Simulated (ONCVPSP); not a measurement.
# Carbon: generating and testing an ONCV potential

Do these settings give a usable potential? It is generated, then checked for transferability, scattering, ghosts and hardness.

Method: ONCVPSP 4.0.1.1 (patched build), PBEsol, scalar-relativistic.

**1. Starting point**

The settings as typed:

```json
{
  "element": "carbon (C, Z = 6)",
  "type": "optimised norm-conserving Vanderbilt (ONCV)",
  "frozen core": "[He]",
  "valence charge": "4",
  "reference configuration": "2s2 2p2",
  "partial waves": "2s: rc 1.25 bohr, ncon 4, nbas 9, qcut 4.8 1/bohr, 2 projectors, debl 2 Ha; 2p: rc 3.25 bohr, ncon 3, nbas 7, qcut 4.1 1/bohr, 2 projectors, debl 2.4 Ha; d scattering state at 0.18 Ha: rc 2.55 bohr, ncon 5, nbas 9, qcut 3.8 1/bohr, 3 projectors, debl 2.7 Ha",
  "local potential": "polynomial inside 0.80 bohr (lpopt 5, dvloc0 4 Ha)",
  "core correction": "Teter function, fcfact 4.25, rcfact 1.55"
}
```

The outer shells as boxes (Hund's rule for the drawing; the calculation is spin-unpolarised):

```
[He] core
2s [↑↓]
2p [↑ ][↑ ][  ]
```

An earlier all-electron run gives the scale for the radii.

All-electron outer shells of the reference configuration (PBEsol, scalar-relativistic, ld1.x):

```tsv
shell	level (eV)	outermost node (bohr)	outermost maximum (bohr)
1s	-272.04	–	0.18
2s	-13.65	0.38	1.22
2p	-5.23	–	1.20
```

**2. Generating the potential**

C.dat

```
# ATOM AND REFERENCE CONFIGURATION
# atsym  z   nc   nv     iexc    psfile
  C 6.00    1    2  -116133      upf
#
#   n    l    f
    1    0    2.00
    2    0    2.00
    2    1    2.00
#
# PSEUDOPOTENTIAL AND OPTIMIZATION
# lmax
    2
#
#   l,   rc,      ep,       ncon, nbas, qcut
    0    1.25    0.00    4    9    4.80
    1    3.25    0.00    3    7    4.10
    2    2.55    0.18    5    9    3.80
#
# LOCAL POTENTIAL
# lloc, lpopt,  rc(5),   dvloc0
    4    5    0.80    4.00
#
# VANDERBILT-KLEINMAN-BYLANDER PROJECTORs
# l, nproj, debl
    0    2    2.00
    1    2    2.40
    2    3    2.70
#
# MODEL CORE CHARGE
# icmod, fcfact, rcfact
    3    4.25    1.55
#
# LOG DERIVATIVE ANALYSIS
# epsh1, epsh2, depsh
   -2.00    5.00    0.02
#
# OUTPUT GRID
# rlmax, drl
    6.00    0.01
#
# TEST CONFIGURATIONS
# ncnf
    4
# nvcnf
#   n    l    f
    2
    2    0    2.00
    2    1    1.00
#
    2
    2    0    2.00
    2    1    0.00
#
    2
    2    0    1.00
    2    1    0.00
#
    2
    2    0    1.00
    2    1    3.00
#
```

Command:

```sh
$ oncvpsp.x < C.dat > C.out
```

Output in C.out (without the consistency checks and plot data):

```text
ONCVPSP  (Optimized Norm-Conservinng Vanderbilt PSeudopotential)
scalar-relativistic version 4.0.1.1, modified

#   n    l    f        energy (Ha)
    1    0    2.00    -9.9974744E+00
    2    0    2.00    -5.0156560E-01
    2    1    2.00    -1.9233060E-01

Reference configufation results
  iterations    25
  all-electron total energy (Ha)   -3.75933575D+01

Begin loop to  construct optimized pseudo wave functions
and semi-local pseudopoentials for all angular momenta

   Wellstate for l =  0  n =  3
     eigenvalue =   1.4984
     asymptotic potential =   1.9984
     half-point radius =  2.3529

Calculating optimized projector #   1

 for l=   0

    Fraction of norm inside rc  0.366047
    Optimizing pswf for qcut=   4.79 a_B^-1,  ecut=  11.46 Ha
    Residual kinetic energy error=  3.44D-03 Ha

    Energy error per electron        Cutoff
         Ha          eV             Ha
         0.01000     0.27211        8.24
         0.00100     0.02721       28.87
         0.00010     0.00272      139.41
         0.00001     0.00027      161.84

Calculating optimized projector #   2

 for l=   0

    Fraction of norm inside rc  0.181568
    Optimizing pswf for qcut=   4.79 a_B^-1,  ecut=  11.46 Ha
    Residual kinetic energy error=  6.98D-03 Ha

    Energy error per electron        Cutoff
         Ha          eV             Ha
         0.01000     0.27211       10.65
         0.00100     0.02721       24.03
         0.00010     0.00272       84.62
         0.00001     0.00027      190.11

   Wellstate for l =  1  n =  6
     eigenvalue =   2.2077
     asymptotic potential =   2.7077
     half-point radius =  6.2380

Calculating optimized projector #   1

 for l=   1

    Fraction of norm inside rc  0.914227
    Optimizing pswf for qcut=   4.10 a_B^-1,  ecut=   8.41 Ha
    Residual kinetic energy error=  1.36D-06 Ha

    Energy error per electron        Cutoff
         Ha          eV             Ha
         0.01000     0.27211        4.46
         0.00100     0.02721        5.75
         0.00010     0.00272        6.72
         0.00001     0.00027        7.59

Calculating optimized projector #   2

 for l=   1

    Fraction of norm inside rc  0.198575
    Optimizing pswf for qcut=   4.10 a_B^-1,  ecut=   8.41 Ha
    Residual kinetic energy error=  4.25D-04 Ha

    Energy error per electron        Cutoff
         Ha          eV             Ha
         0.01000     0.27211        6.53
         0.00100     0.02721        7.91
         0.00010     0.00272       18.10
         0.00001     0.00027       36.92

   Wellstate for l =  2  n =  3
     eigenvalue =   0.1800
     asymptotic potential =   0.6800
     half-point radius =  9.5827

   Wellstate for l =  2  n =  6
     eigenvalue =   2.8800
     asymptotic potential =   3.3800
     half-point radius =  5.1004

   Wellstate for l =  2  n =  7
     eigenvalue =   5.5800
     asymptotic potential =   6.0800
     half-point radius =  4.3539

Calculating optimized projector #   1

 for l=   2

    Fraction of norm inside rc  0.038835
    Optimizing pswf for qcut=   3.80 a_B^-1,  ecut=   7.24 Ha
    Residual kinetic energy error=  9.72D-06 Ha

    Energy error per electron        Cutoff
         Ha          eV             Ha
         0.01000     0.27211        0.80
         0.00100     0.02721        2.39
         0.00010     0.00272        4.77
         0.00001     0.00027        7.32

Calculating optimized projector #   2

 for l=   2

    Fraction of norm inside rc  0.179693
    Optimizing pswf for qcut=   3.80 a_B^-1,  ecut=   7.24 Ha
    Residual kinetic energy error=  1.46D-02 Ha

    Energy error per electron        Cutoff
         Ha          eV             Ha
         0.01000     0.27211        7.90
         0.00100     0.02721       18.62
         0.00010     0.00272       50.85
         0.00001     0.00027       57.72

Calculating optimized projector #   3

 for l=   2

    Fraction of norm inside rc  0.163268
    Optimizing pswf for qcut=   3.80 a_B^-1,  ecut=   7.24 Ha
    Residual kinetic energy error=  5.19D-01 Ha

    Energy error per electron        Cutoff
         Ha          eV             Ha
         0.01000     0.27211       11.23
         0.00100     0.02721       21.18
         0.00010     0.00272       46.95
         0.00001     0.00027       71.13

Construct Vanderbilt / Kleinmman-Bylander projectors

B matrix Hermiticity error, ll=   0
   1   2    1.0552E-04

  Orthonormal projector coefficients  6.7163E+00  2.4864E+00

B matrix Hermiticity error, ll=   1
   1   2   -2.2607E-05

  Orthonormal projector coefficients -1.8577E+00 -5.7545E-01

B matrix Hermiticity error, ll=   2
   1   2    1.8879E-06
   1   3    2.1367E-05
   2   3    6.2939E-05

  Orthonormal projector coefficients -2.4514E+00  1.0402E+00 -8.9719E-01

Model core correction analysis
  based on d2Exc/dn_idn_j

d2excae - all-electron derivatives

   -5.004443D-02   -4.286512D-02
   -4.286881D-02   -4.054917D-02

d2excps - pseudofunction derivatives with no core correction

   -5.193083D-02   -4.179367D-02
   -4.179598D-02   -3.989572D-02

rms 2nd derivative error    1.253444E-03

rmatch, rhocmatch    0.6031    1.7681

Teter function model core charge with specified parameters

d2excps - pseudofunction derivatives with core correction

   -4.827672D-02   -4.069617D-02
   -4.069779D-02   -3.961672D-02

rms 2nd derivative error    1.831117E-03

Pseudoatom total energy   -5.175168

Diagnostic tests using Vanderbilt-Kleinman-Bylander pseudopotentials
  1 or more projectors used as specified by nproj input data

   l    rcore       rmatch      e in        delta e   norm test  slope test

   0   1.2512710   1.2892623  -0.5015656  -0.0000049   1.0000270   1.0000754
   0   1.2512710   1.2892623   1.4984344   0.0000025   1.0001393   1.0001393

   1   3.2585792   3.3575167  -0.1923306  -0.0000045   0.9999894   0.9999767
   1   3.2585792   3.3575167   2.2076694   0.0001987   1.0000040   1.0000040

   2   2.5651280   2.6430109   0.1800000   0.0000014   1.0000091   1.0000091
   2   2.5651280   2.6430109   2.8800000   0.0000314   1.0000408   1.0000408
   2   2.5651280   2.6430109   5.5800000   0.0000359   1.0002516   1.0002516

 Testing for bound ghosts
   n   l    E NL Schr. Eq   E Basis Diag.   E Cutoff

   1   0       -0.501571       -0.481621    221.67

   2   1       -0.192335       -0.192084     21.01

 Testing for highly-localized positive-energy ghosts
       l    <radius>/rc     E Basis Diag.   E Cutoff

Test configuration 0

   n   l     f        eae           eps        diff
   1   0  2.0000   -9.99747441
   2   0  2.0000   -0.50156560   -0.50157052   -4.92D-06
   2   1  2.0000   -0.19233060   -0.19233506   -4.45D-06

    Total energies and differences
      AE_ref= -3.75933575D+01  AE_tst= -3.75933575D+01  dif=  0.00D+00
      PS_ref= -5.17516841D+00  PS_tst= -5.17516841D+00  dif= -1.78D-15
      PSP excitation error=  1.78D-15

Test configuration 1

   n   l     f        eae           eps        diff
   1   0  2.0000  -10.54785737
   2   0  2.0000   -0.94151944   -0.92976704    1.18D-02
   2   1  1.0000   -0.62131130   -0.59481383    2.65D-02

    Total energies and differences
      AE_ref= -3.75933575D+01  AE_tst= -3.71968820D+01  dif=  3.96D-01
      PS_ref= -5.17516841D+00  PS_tst= -4.78837517D+00  dif=  3.87D-01
      PSP excitation error=  9.68D-03

Test configuration 2

   n   l     f        eae           eps        diff
   1   0  2.0000  -11.28617539
   2   0  2.0000   -1.47651988   -1.42167048    5.48D-02

    Total energies and differences
      AE_ref= -3.75933575D+01  AE_tst= -3.63142155D+01  dif=  1.28D+00
      PS_ref= -5.17516841D+00  PS_tst= -3.96597133D+00  dif=  1.21D+00
      PSP excitation error=  6.99D-02

Test configuration 3

   n   l     f        eae           eps        diff
   1   0  2.0000  -12.14149460
   2   0  1.0000   -2.05186602   -1.98688664    6.50D-02

    Total energies and differences
      AE_ref= -3.75933575D+01  AE_tst= -3.45515773D+01  dif=  3.04D+00
      PS_ref= -5.17516841D+00  PS_tst= -2.26344564D+00  dif=  2.91D+00
      PSP excitation error=  1.30D-01

Test configuration 4

   n   l     f        eae           eps        diff
   1   0  2.0000  -10.03223772
   2   0  1.0000   -0.51835365   -0.53257126   -1.42D-02
   2   1  3.0000   -0.20829032   -0.21570201   -7.41D-03

    Total energies and differences
      AE_ref= -3.75933575D+01  AE_tst= -3.72836880D+01  dif=  3.10D-01
      PS_ref= -5.17516841D+00  PS_tst= -4.86209418D+00  dif=  3.13D-01
      PSP excitation error= -3.40D-03
```

Run time: 5.5 s. Hardware: 1 thread of Intel Xeon Platinum 8259CL at 2.50GHz, shared host.

All-electron and pseudo partial waves u(r) = r·R(r), from the program's wave files:

```tsv
r (bohr)	2s AE	2s PS	2p AE	2p PS
0.163	-0.3429	0.1191	0.1056	0.0251
0.325	-0.1055	0.2451	0.2806	0.0960
0.488	0.2172	0.3773	0.4387	0.2035
0.650	0.4821	0.5160	0.5578	0.3315
0.813	0.6653	0.6408	0.6395	0.4645
0.975	0.7699	0.7521	0.6864	0.5850
1.138	0.8139	0.8129	0.7060	0.6812
1.300	0.8139	0.8139	0.7048	0.7442
1.463	0.7845	0.7845	0.6889	0.7724
1.625	0.7373	0.7373	0.6631	0.7678
1.788	0.6799	0.6799	0.6308	0.7369
1.950	0.6185	0.6185	0.5950	0.6883
2.113	0.5563	0.5563	0.5570	0.6299
2.275	0.4965	0.4964	0.5188	0.5696
2.438	0.4397	0.4397	0.4808	0.5120
2.600	0.3875	0.3875	0.4442	0.4606
2.763	0.3397	0.3397	0.4089	0.4158
2.925	0.2969	0.2969	0.3756	0.3777
3.088	0.2584	0.2584	0.3442	0.3445
3.250	0.2246	0.2245	0.3151	0.3151
3.413	0.1945	0.1945	0.2879	0.2879
3.575	0.1684	0.1684	0.2629	0.2629
3.738	0.1453	0.1453	0.2398	0.2398
3.900	0.1254	0.1254	0.2186	0.2186
4.063	0.1080	0.1080	0.1991	0.1991
4.225	0.0930	0.0930	0.1813	0.1813
```

Densities times 4π (e/bohr³); a dash where the program caps the true core:

```tsv
r (bohr)	pseudo valence	true core	model core
0.163	1.114	–	6.824
0.488	1.543	6.075	3.098
0.813	1.895	0.1964	0.5513
1.138	1.737	0.007093	0.02185
1.463	1.133	0.0002734	7.535e-05
1.788	0.6289	1.107e-05	1.083e-05
2.113	0.3164	4.414e-07	5.807e-06
2.438	0.1533	0	4.502e-07
2.763	0.07554	0	0
3.088	0.0389	0	0
3.413	0.02073	0	0
3.738	0.01125	0	0
4.063	0.006216	0	0
```

**3. Transferability, from the output's test configurations**

Energies count from the reference configuration 2s2 2p2; the error is all-electron less pseudo.

| valence configuration | charge | ΔE all-electron (eV) | error AE − PS (meV) |
| --- | --- | --- | --- |
| 2s2 2p1 | +1 | 10.789 | +263 |
| 2s2 2p0 | +2 | 34.806 | +1902 |
| 2s1 2p0 | +3 | 82.769 | +3537 |
| 2s1 2p3 | 0 | 8.427 | -93 |

**4. Logarithmic derivatives**

Taken from the files of the generation run. The phase is arctan(r·R′/R) of the radial function R, unwrapped, with energies in Ha. A pole is an energy at which the radial function vanishes at the test radius. The pseudo phase is shifted by a multiple of π to meet the all-electron one at the reference energy. Levels narrower than the energy grid can be missing from the poles. The last column is the largest difference on the grid between −0.5 and +0.5 Ha.

| channel | radius (bohr) | reference (Ha) | poles AE | poles PS | window around the reference with phases within 0.05 rad (Ha) | largest difference near zero (rad) |
| --- | --- | --- | --- | --- | --- | --- |
| s | 1.27 | -0.50 | 2.74 | 2.74 | the whole range | 0.000 |
| p | 3.30 | -0.19 | -0.12, 1.28, 3.63 | -0.12, 1.38, 3.74 | below 0.1 | 0.429 |
| d | 2.60 | 0.18 | 1.56, 4.70 | 1.56, 4.70 | the whole range | 0.000 |

Phases (rad) along the scan:

```tsv
E (Ha)	p AE	p PS	d AE	d PS
-1.98	1.388	1.386	1.349	1.349
-1.62	1.364	1.362	1.324	1.324
-1.26	1.328	1.325	1.290	1.290
-0.90	1.263	1.261	1.239	1.239
-0.54	1.089	1.090	1.155	1.155
-0.18	-1.311	-1.311	0.983	0.983
0.18	-2.213	-2.111	0.497	0.497
0.54	-4.108	-3.792	-0.673	-0.673
0.90	-4.562	-4.486	-1.258	-1.258
1.26	-4.707	-4.669	-1.467	-1.467
1.62	-4.825	-4.800	-1.590	-1.590
1.98	-5.087	-5.071	-1.708	-1.708
2.34	-7.092	-7.077	-1.915	-1.915
2.70	-7.655	-7.637	-2.823	-2.823
3.06	-7.769	-7.751	-4.221	-4.221
3.42	-7.827	-7.811	-4.491	-4.491
3.78	-7.872	-7.859	-4.592	-4.592
4.14	-7.922	-7.923	-4.650	-4.650
4.50	-8.003	-8.118	-4.692	-4.692
4.86	-8.280	-10.573	-4.729	-4.729
```

**5. Convergence and ghost test**

Read off the output, the cutoffs (Ha) at which the residual kinetic energy of the hardest occupied pseudo-wave falls to 1 and 0.1 mHa per electron: 29 Ha and 139 Ha.

The program's own ghost test: no bound ghost flagged; no localised positive-energy state flagged.

Cutoff (Ha) at which the first wave of each channel reaches a given error (Ha per electron):

```tsv
error	s	p	d
1.0e-02	8.2	4.5	0.8
3.2e-03	11.8	5.1	1.4
1.0e-03	28.9	5.8	2.4
3.2e-04	93.5	6.3	3.6
1.0e-04	139.4	6.7	4.8
3.2e-05	151.7	7.1	6.0
1.0e-05	161.8	7.6	7.3
```

**6. What came out**

| quantity | value |
| --- | --- |
| cutoffs for 1 and 0.1 mHa per electron, occupied waves | 29 Ha and 139 Ha |
| bound ghosts | none found |
| GHOST(+) flags | none at low energy |
| largest test error (AE − PS) | +3537 meV, for 2s1 2p0 |
| largest phase difference near zero energy, channels read | 0.429 rad |
| rms error of d²Exc/dn², without and with the model core | 1.25 and 1.83 mHa |

By total energies transferability is poor: the largest error is 3537 meV on 82.8 eV, for 2s1 2p0. That test lies far up in energy; among those under 40 eV, nearer to bonding, the largest error is 1902 meV. By its cutoff, 29 Ha for the looser tolerance, it is of middling hardness. The tighter tolerance needs 139 Ha, and converged work needs a cutoff nearer that. At the looser tolerance the 2s wave is the slowest; 2p needs 6 Ha. No bound ghost shows below the valence levels. Near zero energy the largest phase difference among the channels read is 0.43 rad, in the p channel (at the energies tabulated).
